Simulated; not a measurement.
Working through vertical energies of changing the electron count of CH7FOSi2, SMILES O[SiH2]C[SiH2]F

With the program through its Python package.

The cells in order, each with its output:

In [1]:
```python
import dft
```

In [2]:
```python
def single_point(molecule, charge=0, unpaired=0):
    calc = (
        molecule.calculation()
        .basis(gaussian="6-31G*")
        .functional("r2scan")
        .scf(lower_state_search="standard")
    )
    if charge:
        calc = calc.charge(charge)
    if unpaired:
        calc = calc.spin("collinear", total=unpaired)
    report = calc.run().report
    if report["published_state_doubts"]:
        print("  doubts:", report["published_state_doubts"])
    return report["free_energy_ev"]

ch7fosi2 = (
    dft.Crystal.molecule()
    .atom("O", (-1.7865, 0.5214, -1.8589))
    .atom("Si", (-0.5269, -0.1373, -1.1331))
    .atom("C", (-0.3726, 0.4015, 0.6053))
    .atom("Si", (1.2064, -0.495, 1.251))
    .atom("F", (1.3653, -0.0574, 2.7587))
    .atom("H", (-1.7303, 1.5036, -2.1567))
    .atom("H", (-0.6551, -1.6007, -1.2274))
    .atom("H", (0.7008, 0.2895, -1.9266))
    .atom("H", (-1.2285, 0.1701, 1.2445))
    .atom("H", (-0.1931, 1.4839, 0.7109))
    .atom("H", (0.9199, -1.9761, 1.2616))
    .atom("H", (2.3776, -0.1586, 0.5047))
)
```

In [3]:
```python
# delta-SCF style differences, no relaxation
parent = single_point(ch7fosi2, 0, 0)
cation = single_point(ch7fosi2, 1, 1)
print(f"E(N)   = {parent:.5f} eV")
print(f"E(N-1) = {cation:.5f} eV  (1 unpaired)")
print(f"vertical ionisation energy {cation - parent:.3f} eV")
```
```text
E(N)   = -21667.15769 eV
E(N-1) = -21657.36566 eV  (1 unpaired)
vertical ionisation energy 9.792 eV
```

At this unrelaxed geometry removing an electron costs 9.79 eV.

What to keep in mind:
- These settings explore the input space; basis and method may be short of convergence.
- The geometry is a force-field or estimated start, not a minimum of this method, and the basis set is short of its limit. All parts are taken at fixed geometry, without zero-point energy. At an unrelaxed start these energies can be a whole eV from those at the minimum, and a small affinity can change sign.
- Finished in 32 s on 1 thread of Arm Neoverse V2 (shared host), peak memory 0.29 GiB.

(Lines on the test bed's own set-up are left out of the output.)
